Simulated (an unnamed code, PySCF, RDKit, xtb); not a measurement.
# C4H10P2S: ranking a sample of isomers, part 2 of 2

Which of a sample of isomers of C4H10P2S is the most stable in the gas at 298.15 K, and what are its properties? The sample is small against all isomers, and the most stable one of this formula need not be in it.

xtb, the unnamed code and PySCF; isolated molecules.

### Step 11. c454b at CCSD(T)/def2-SVP

The input, input.yaml:

```yaml
crystal:
  periodic: [false, false, false]
  atoms:
    - {symbol: C, position_ang: [0.593558, -0.987260, -0.638860]}
    - {symbol: C, position_ang: [1.555550, 0.170474, -0.375035]}
    - {symbol: C, position_ang: [-0.057794, 1.180255, 1.656238]}
    - {symbol: C, position_ang: [-1.083349, 0.062249, 1.472638]}
    - {symbol: P, position_ang: [-1.595134, 1.136811, -1.449702]}
    - {symbol: P, position_ang: [-1.228273, -0.740564, -0.225847]}
    - {symbol: S, position_ang: [1.672235, 0.649254, 1.386970]}
    - {symbol: H, position_ang: [-3.002943, 1.130752, -1.134855]}
    - {symbol: H, position_ang: [-1.810808, 0.373799, -2.654840]}
    - {symbol: H, position_ang: [0.908158, -1.879696, -0.055653]}
    - {symbol: H, position_ang: [0.627478, -1.282892, -1.710855]}
    - {symbol: H, position_ang: [1.281420, 1.065738, -0.973707]}
    - {symbol: H, position_ang: [2.591402, -0.108985, -0.659602]}
    - {symbol: H, position_ang: [-0.277729, 2.041629, 0.989345]}
    - {symbol: H, position_ang: [-0.076108, 1.560572, 2.698873]}
    - {symbol: H, position_ang: [-2.103328, 0.425972, 1.727712]}
    - {symbol: H, position_ang: [-0.861701, -0.771809, 2.173178]}
basis:
  gaussian: {orbitals: def2-SVP}
correlation: {method: ccsd_t, frozen_orbitals: {C: 1, S: 5, H: 0, P: 5}}
```

On the command line:

```
$ dft run input.yaml --threads 4 --pin off --max-ram 7830MiB --events-out events.jsonl --progress --plain --runs-dir runs
```

What it wrote (excerpt; [...] marks lines left out):

```text
Warning: RAYON_NUM_THREADS=4 ignored (pool sized by the plan → 4); use --threads N
Functional definition: HF
  name "HF"
[...]
1590 factors; integrals over basis functions are off by at most 1.2e-3 eV
[...]
mean field -33628.81145611 eV, -1235.8360265849 hartree, gradient 1.1e-6 eV, S^2 0.000000; 0 other end points of the search recorded, 0 dependent functions left out
19 core orbitals not correlated: weight in the atoms' cores, before any rotation towards them, 1.000 or more for the frozen orbitals, at most 0.000 for the correlated occupied ones
reference -33628.81145611 eV, -1235.8360265849 hartree; 21, 21 occupied and 120, 120 virtual orbitals, 1590 factors
second order -25.53786771 eV of doubles, -0.00000000 eV of singles
cycle   1  -27.03848860 eV  change    -1.5e0 eV  update   1.2e-1
[...]
cycle   9  -27.96854329 eV  change    1.5e-5 eV  update   2.0e-5
perturbative correction -1.00715036 eV, -0.0370120929 hartree
Total energy: -33657.78714975 eV, -1236.9008636859 hartree
```

Wall time 49 s (4 threads of Arm Neoverse V1, shared host); peak memory 1.5 GiB.

For c011a the log finds that unrestricted Hartree-Fock orbitals lie lower, a sign to watch the closed-shell reference there.

### Step 12. The ranking

Energies in kcal/mol from c764a; G adds the thermal terms to the CCSD(T)/def2-SVP + MP2/def2-TZVPP - MP2/def2-SVP energy. The columns left of the relaxed level are at the tight-binding geometries.

| label | SMILES | spin | GFN2-xTB | HF/STO-3G | r2SCAN-D4/def2-SVP | PBE-D3(BJ)/def2-SVP | HF/def2-SVP | MP2/def2-SVP | CCSD(T)/def2-SVP + MP2/def2-TZVPP - MP2/def2-SVP | G | share at equilibrium | T1 |
| --- | --- | --- | --- | --- | --- | --- | --- | --- | --- | --- | --- | --- |
| c764a | S=[PH]1CCPCC1 | singlet | 0.0 | 0.0 | 0.0 | 0.0 | 0.0 | 0.0 | 0.0 | 0.0 | 100.0 % | 0.012 |
| c011a | C=CC[P@](C)(P)=S | singlet | 17.7 | 41.7 | 12.8 | 10.6 | 9.6 | 12.7 | 10.6 | 5.8 | < 0.1 % | 0.013 |
| c454b | PP1CCSCC1 | singlet | 11.8 | -42.9 | 14.4 | 9.6 | 14.5 | 11.3 | 16.1 | 15.5 | < 0.1 % | 0.011 |

Lowest found: c764a, `S=[PH]1CCPCC1`, a singlet. Some bond lengths: C1–C2 1.535 Å, C3–C4 1.535 Å, C1–P5 1.852 Å, C4–P5 1.852 Å, C2–P6 1.885 Å, C3–P6 1.885 Å, P5–S7 1.953 Å, P5–H8 1.445 Å, C1–H9 1.111 Å, C1–H10 1.110 Å, C2–H11 1.110 Å, C2–H12 1.111 Å, P6–H13 1.441 Å, C3–H14 1.110 Å, C3–H15 1.111 Å, C4–H16 1.110 Å. Some angles: C1–C2–P6 111.1°, C2–C1–P5 114.4°, C3–C4–P5 114.4°, C4–C3–P6 111.1°, C1–P5–C4 104.1°, C1–P5–S7 116.0°, C4–P5–S7 116.0°, C2–P6–C3 97.7°, C1–C2–H11 109.7°, C1–C2–H12 110.6°.

```xyz
17

C    -0.0648   -0.2753   -0.9921
C     1.0237   -0.9284   -0.1291
C     0.3487    0.7048    2.0932
C    -0.7594    1.4050    1.2944
P    -1.5176    0.3623   -0.0358
P     1.8424    0.3360    1.0042
S    -2.9315    1.2070   -1.0860
H    -1.8789   -0.8149    0.7195
H     0.3198    0.6001   -1.5583
H    -0.4843   -0.9784   -1.7417
H     1.8146   -1.3528   -0.7826
H     0.6024   -1.7723    0.4580
H     2.4642   -0.6142    1.8913
H     0.6909    1.3660    2.9169
H    -0.0373   -0.2246    2.5641
H    -1.6027    1.7273    1.9402
H    -0.3895    2.3162    0.7769
```

### Step 13. Density, orbitals and dipole (PBE0/def2-SVPD)

The input, input.yaml:

```yaml
crystal:
  periodic: [false, false, false]
  atoms:
    - {symbol: C, position_ang: [-0.064823, -0.275301, -0.992111]}
    - {symbol: C, position_ang: [1.023718, -0.928372, -0.129092]}
    - {symbol: C, position_ang: [0.348726, 0.704772, 2.093177]}
    - {symbol: C, position_ang: [-0.759366, 1.405012, 1.294414]}
    - {symbol: P, position_ang: [-1.517602, 0.362317, -0.035810]}
    - {symbol: P, position_ang: [1.842439, 0.335986, 1.004155]}
    - {symbol: S, position_ang: [-2.931478, 1.207011, -1.085993]}
    - {symbol: H, position_ang: [-1.878869, -0.814902, 0.719548]}
    - {symbol: H, position_ang: [0.319839, 0.600119, -1.558284]}
    - {symbol: H, position_ang: [-0.484311, -0.978385, -1.741702]}
    - {symbol: H, position_ang: [1.814608, -1.352839, -0.782614]}
    - {symbol: H, position_ang: [0.602356, -1.772334, 0.457981]}
    - {symbol: H, position_ang: [2.464242, -0.614194, 1.891318]}
    - {symbol: H, position_ang: [0.690904, 1.365977, 2.916882]}
    - {symbol: H, position_ang: [-0.037313, -0.224572, 2.564094]}
    - {symbol: H, position_ang: [-1.602716, 1.727332, 1.940212]}
    - {symbol: H, position_ang: [-0.389523, 2.316190, 0.776873]}
basis:
  gaussian: {orbitals: def2-SVPD}
hamiltonian: {xc: pbe0}
output: {forces: true, orbitals: {seedname: orbitals}}
```

On the command line:

```
$ dft run input.yaml --threads 4 --pin off --max-ram 7830MiB --events-out events.jsonl --progress --plain --runs-dir runs
```

What it wrote (excerpt; [...] marks lines left out):

```text
Warning: RAYON_NUM_THREADS=4 ignored (pool sized by the plan → 4); use --threads N
Functional definition: PBE0
  name "PBE0"
[...]
2081 factors; their error is unknown
[...]
mean field -33697.20096134 eV, -1238.3492945461 hartree, gradient 5.0e-5 eV, S^2 0.000000; 0 other end points of the search recorded, 0 dependent functions left out
[...]
reference -33697.20100940 eV, -1238.3492963122 hartree; 40, 40 occupied and 195, 195 virtual orbitals, 2081 factors
[...]
Atom 12 at     2.464242    -0.614194     1.891318 Å, force    -0.087642     0.190163    -0.166389 eV/Å
Atom 13 at     0.690904     1.365977     2.916882 Å, force    -0.127722    -0.169793    -0.251681 eV/Å
Atom 14 at    -0.037313    -0.224572     2.564094 Å, force     0.117799     0.257284    -0.147400 eV/Å
Atom 15 at    -1.602716     1.727332     1.940212 Å, force     0.264000    -0.096589    -0.145820 eV/Å
Atom 16 at    -0.389523     2.316190     0.776873 Å, force    -0.076693    -0.235729     0.178843 eV/Å
Dipole moment:     0.672966    -0.474583     0.553173 e Å
```

It took 11 s on 4 threads of Arm Neoverse V1, shared host; peak memory 1 GiB.

### Step 14. Electronic excitations (TD-PBE0/def2-SVPD)

An in-house driver calls PySCF's response routines at TD-PBE0/def2-SVPD; it has no typed input.

What it wrote:

```text
coarse grid: 15416 points
cycle   1  E = -1238.1614215494  dE =  6.184e-01  |g| = 4.064e-01  |ddm| = 5.438e+00
cycle   2  E = -1238.1199800240  dE =  4.144e-02  |g| = 5.467e-01  |ddm| = 1.758e+00
cycle   3  E = -1238.2135137087  dE = -9.353e-02  |g| = 8.433e-02  |ddm| = 1.050e+00
cycle   4  E = -1238.2153461687  dE = -1.832e-03  |g| = 3.710e-02  |ddm| = 2.012e-01
cycle   5  E = -1238.2157181045  dE = -3.719e-04  |g| = 9.623e-03  |ddm| = 7.005e-02
cycle   6  E = -1238.2157461436  dE = -2.804e-05  |g| = 1.640e-03  |ddm| = 2.377e-02
cycle   7  E = -1238.2157468753  dE = -7.317e-07  |g| = 4.346e-04  |ddm| = 4.214e-03
final grid: 134152 points
cycle   8  E = -1238.3493662389  dE = -3.169e-05  |g| = 8.325e-03  |ddm| = 1.277e-01
cycle   9  E = -1238.3493455115  dE =  2.073e-05  |g| = 1.190e-02  |ddm| = 2.626e-02
cycle  10  E = -1238.3493846861  dE = -3.917e-05  |g| = 1.225e-03  |ddm| = 1.669e-02
cycle  11  E = -1238.3493851319  dE = -4.459e-07  |g| = 2.486e-04  |ddm| = 2.837e-03
cycle  12  E = -1238.3493851494  dE = -1.747e-08  |g| = 8.144e-05  |ddm| = 6.929e-04
cycle  13  E = -1238.3493851515  dE = -2.052e-09  |g| = 2.236e-05  |ddm| = 2.224e-04
cycle  14  E = -1238.3493851516  dE = -1.498e-10  |g| = 4.423e-06  |ddm| = 5.057e-05
converged SCF energy = -1238.3493851516

Static polarisability (au): isotropic 119.963, principal 96.592 112.698 150.600

Singlet excitations
state   eV       nm        f      main configurations
  1   5.3826    230.3   0.00015   H->L 0.82, H->L+2 0.12
  2   5.5003    225.4   0.01519   H-1->L 0.85, H-1->L+2 0.11
  3   5.8506    211.9   0.02337   H->L+2 0.61, H->L+3 0.18
  4   5.8520    211.9   0.03136   H-1->L+2 0.59, H-1->L+3 0.21
  5   5.9619    208.0   0.00084   H-1->L+1 0.64, H-1->L+4 0.22, H->L+2 0.09
  6   5.9830    207.2   0.00234   H->L+1 0.86
  7   6.1158    202.7   0.00009   H->L+3 0.70, H->L+2 0.13, H->L 0.09
  8   6.1719    200.9   0.01654   H-2->L 0.81, H-1->L+3 0.11

Triplet excitations (Tamm-Dancoff, eV): 5.0132 5.0645 5.1579
```

The roots found:

| excited state | energy (eV) | strength |
| --- | --- | --- |
| 1 | 5.383 | 0.0001 |
| 2 | 5.500 | 0.0152 |
| 3 | 5.851 | 0.0234 |
| 4 | 5.852 | 0.0314 |
| 5 | 5.962 | 0.0008 |
| 6 | 5.983 | 0.0023 |
| 7 | 6.116 | 0.0001 |
| 8 | 6.172 | 0.0165 |

### Step 15. NMR shieldings (GIAO PBE0/pcSseg-1)

An in-house driver calls PySCF's response routines at GIAO PBE0/pcSseg-1; it has no typed input.

What it wrote:

```text
coarse grid: 15416 points
cycle   1  E = -1238.6024513490  dE =  6.769e-01  |g| = 4.386e-01  |ddm| = 3.836e+00
cycle   2  E = -1238.5542975662  dE =  4.815e-02  |g| = 6.011e-01  |ddm| = 1.890e+00
cycle   3  E = -1238.6587332497  dE = -1.044e-01  |g| = 9.236e-02  |ddm| = 1.273e+00
cycle   4  E = -1238.6607124775  dE = -1.979e-03  |g| = 4.141e-02  |ddm| = 1.861e-01
cycle   5  E = -1238.6611675483  dE = -4.551e-04  |g| = 8.762e-03  |ddm| = 6.418e-02
cycle   6  E = -1238.6611887953  dE = -2.125e-05  |g| = 2.494e-03  |ddm| = 1.529e-02
cycle   7  E = -1238.6611901673  dE = -1.372e-06  |g| = 4.477e-04  |ddm| = 3.083e-03
final grid: 134152 points
cycle   8  E = -1238.7074783501  dE = -2.595e-05  |g| = 8.423e-03  |ddm| = 3.160e-02
cycle   9  E = -1238.7074571416  dE =  2.121e-05  |g| = 1.221e-02  |ddm| = 2.217e-02
cycle  10  E = -1238.7074964246  dE = -3.928e-05  |g| = 1.111e-03  |ddm| = 1.543e-02
cycle  11  E = -1238.7074967747  dE = -3.500e-07  |g| = 2.511e-04  |ddm| = 2.155e-03
cycle  12  E = -1238.7074967903  dE = -1.557e-08  |g| = 7.244e-05  |ddm| = 4.921e-04
cycle  13  E = -1238.7074967917  dE = -1.395e-09  |g| = 1.964e-05  |ddm| = 1.449e-04
cycle  14  E = -1238.7074967918  dE = -1.137e-10  |g| = 4.018e-06  |ddm| = 3.380e-05
converged SCF energy = -1238.7074967918

GIAO shielding tensors (ppm)
atom      isotropic    diamagn.    paramagn.     s11        s22        s33       span
  0 C      146.418     254.185    -107.768    131.479    140.213    167.562     36.083
  1 C      161.963     250.779     -88.816    153.415    165.795    166.679     13.264
  2 C      161.969     251.236     -89.268    153.420    165.803    166.683     13.262
  3 C      146.418     254.933    -108.515    131.479    140.215    167.560     36.080
  4 P      306.201     962.905    -656.704    230.836    240.689    447.077    216.241
  5 P      410.858     964.224    -553.366    397.243    399.452    435.879     38.636
  6 S      726.800    1056.440    -329.640    661.846    736.277    782.278    120.432
  7 H       24.563      28.290      -3.727     20.209     23.706     29.774      9.565
  8 H       29.411      30.782      -1.370     26.339     29.095     32.800      6.461
  9 H       28.846      30.350      -1.504     23.680     28.392     34.468     10.788
 10 H       29.299      29.389      -0.090     23.633     26.957     37.307     13.674
 11 H       29.040      31.092      -2.052     24.868     27.758     34.494      9.626
 12 H       27.503      28.513      -1.010     23.557     24.827     34.123     10.566
 13 H       29.299      28.234       1.065     23.632     26.957     37.307     13.674
 14 H       29.040      30.518      -1.478     24.868     27.758     34.494      9.626
 15 H       28.847      29.008      -0.162     23.680     28.393     34.468     10.788
 16 H       29.411      30.326      -0.915     26.339     29.095     32.800      6.461
```

Isotropic shieldings, averaged over atoms that the bond graph makes equivalent (absolute, not shifts):

| atoms | shielding (ppm) |
| --- | --- |
| C1, C4 | 146.4 |
| C2, C3 | 162.0 |
| P5 | 306.2 |
| P6 | 410.9 |
| S7 | 726.8 |
| H8 | 24.56 |
| H9, H10, H16, H17 | 29.13 |
| H11, H12, H14, H15 | 29.17 |
| H13 | 27.50 |

### Step 16. The cation at the same geometry (PBE0/def2-SVPD)

input.yaml: that of step 13 with these lines changed.

```diff
@@ -22,3 +22,4 @@
   gaussian: {orbitals: def2-SVPD}
-hamiltonian: {xc: pbe0}
-output: {forces: true, orbitals: {seedname: orbitals}}
+total_charge: 1
+magnetization: {spin_polarized: true, initial_magnetization: 1}
+hamiltonian: {xc: {name: PBE0}}
```

On the command line:

```
$ dft run input.yaml --threads 4 --pin off --max-ram 7830MiB --events-out events.jsonl --progress --plain --runs-dir runs
```

What it wrote (excerpt; [...] marks lines left out):

```text
Warning: RAYON_NUM_THREADS=4 ignored (pool sized by the plan → 4); use --threads N
Functional definition: PBE0
  name "PBE0"
[...]
2081 factors; their error is unknown
[...]
mean field -33688.75625103 eV, -1238.0389571662 hartree, gradient 6.8e-6 eV, S^2 0.755899; 6 other end points of the search recorded, 0 dependent functions left out
reference -33688.75630151 eV, -1238.0389590213 hartree; 40, 39 occupied and 195, 196 virtual orbitals, 2081 factors
Total energy: -33688.75630151 eV, -1238.0389590213 hartree
```

Wall time 1.7 min (4 threads of Arm Neoverse V1, shared host); peak memory 1.8 GiB.

Difference from the parent: 8.44 eV.

### Step 17. The anion at the same geometry (PBE0/def2-SVPD)

input.yaml: that of step 16 with these lines changed.

```diff
@@ -21,5 +21,11 @@
 basis:
-  gaussian: {orbitals: def2-SVPD}
-total_charge: 1
-magnetization: {spin_polarized: true, initial_magnetization: 1}
-hamiltonian: {xc: {name: PBE0}}
+  gaussian:
+    orbitals: def2-SVPD
+total_charge: -1
+magnetization:
+  spin_polarized: true
+  initial_magnetization: 1
+hamiltonian:
+  xc: pbe0
+scf:
+  lower_state_search: "off"
```

On the command line:

```
$ dft run input.yaml --threads 4 --pin off --max-ram 7830MiB --events-out events.jsonl --progress --plain --runs-dir runs
```

What it wrote (excerpt; [...] marks lines left out):

```text
Warning: RAYON_NUM_THREADS=4 ignored (pool sized by the plan → 4); use --threads N
Functional definition: PBE0
  name "PBE0"
[...]
2081 factors; their error is unknown
[...]
mean field -33696.13591512 eV, -1238.3101548194 hartree, gradient 4.5e-6 eV, S^2 0.751166; 0 other end points of the search recorded, 0 dependent functions left out
reference -33696.13596107 eV, -1238.3101565080 hartree; 41, 40 occupied and 194, 195 virtual orbitals, 2081 factors
Total energy: -33696.13596107 eV, -1238.3101565080 hartree
Checks for a lower state left out: stability, starts, cluster_reference, orbital_swaps, neighbouring_geometries, increment
```

Wall time 13 s (4 threads of Arm Neoverse V1, shared host); peak memory 1.1 GiB.

Parent less the species with the added electron: -1.07 eV. The extra electron isn't bound at this geometry, so the number measures the basis, not the molecule.

### Step 18. The triplet at the same geometry (PBE0/def2-SVPD)

input.yaml: that of step 17 with these lines changed.

```diff
@@ -23,9 +23,6 @@
     orbitals: def2-SVPD
-total_charge: -1
 magnetization:
   spin_polarized: true
-  initial_magnetization: 1
+  initial_magnetization: 2
 hamiltonian:
-  xc: pbe0
-scf:
-  lower_state_search: "off"
+  xc: {name: PBE0}
```

On the command line:

```
$ dft run input.yaml --threads 4 --pin off --max-ram 7830MiB --events-out events.jsonl --progress --plain --runs-dir runs
```

What it wrote (excerpt; [...] marks lines left out):

```text
Warning: RAYON_NUM_THREADS=4 ignored (pool sized by the plan → 4); use --threads N
Functional definition: PBE0
  name "PBE0"
[...]
2081 factors; their error is unknown
[...]
mean field -33692.09481147 eV, -1238.1616469995 hartree, gradient 3.0e-6 eV, S^2 2.006365; 7 other end points of the search recorded, 0 dependent functions left out
reference -33692.09486237 eV, -1238.1616488701 hartree; 41, 39 occupied and 194, 196 virtual orbitals, 2081 factors
Total energy: -33692.09486237 eV, -1238.1616488701 hartree
```

It took 60 s on 4 threads of Arm Neoverse V1, shared host; peak memory 1.9 GiB.

It lies 5.11 eV above the singlet.

### Step 19. Summary of results

What follows sums up all 2 parts.

| quantity | value |
| --- | --- |
| lowest structure found | S=[PH]1CCPCC1, singlet |
| next finalist | C=CC[P@](C)(P)=S, singlet, 5.8 kcal/mol higher in G |
| share at equilibrium, among the finalists | 100.0 % |
| funnel | 19 starts, 17 minima at GFN2-xTB, 13 screening runs, 4 relaxed, 3 ranked |
| dipole moment (PBE0/def2-SVPD) | 4.76 D |
| HOMO energy (PBE0/def2-SVPD) | -6.56 eV |
| LUMO energy (PBE0/def2-SVPD) | -0.14 eV |
| HOMO–LUMO gap (PBE0/def2-SVPD) | 6.41 eV |
| lowest excitation (TD-PBE0/def2-SVPD) | 5.38 eV (f = 0.000) |
| lowest triplet excitation, same level, Tamm-Dancoff | 5.01 eV |
| vertical ionisation energy | 8.44 eV |
| vertical electron affinity | -1.07 eV (unbound: the value depends on the basis) |
| vertical triplet less singlet | +5.11 eV |

In words: `S=[PH]1CCPCC1` comes out lowest. Among the finalists first place is clear (5.8 kcal/mol); structures outside the list aren't covered. GFN2-xTB, r2SCAN-D4/def2-SVP, PBE-D3(BJ)/def2-SVP, HF/def2-SVP and MP2/def2-SVP already put its bonding pattern lowest among the structures in one piece; HF/STO-3G favours the singlet PP1CCSCC1. 5 minima inside the window were never screened. The search is not exhaustive (a finite list of starts, one conformer a finalist), so a lower isomer can't be ruled out. Only 6 drawn patterns were tried, so whole families of isomers are missing, and the result ranks this sample alone. The lowest isomer need not be the one that is made and kept in a bottle, which depends on barriers.
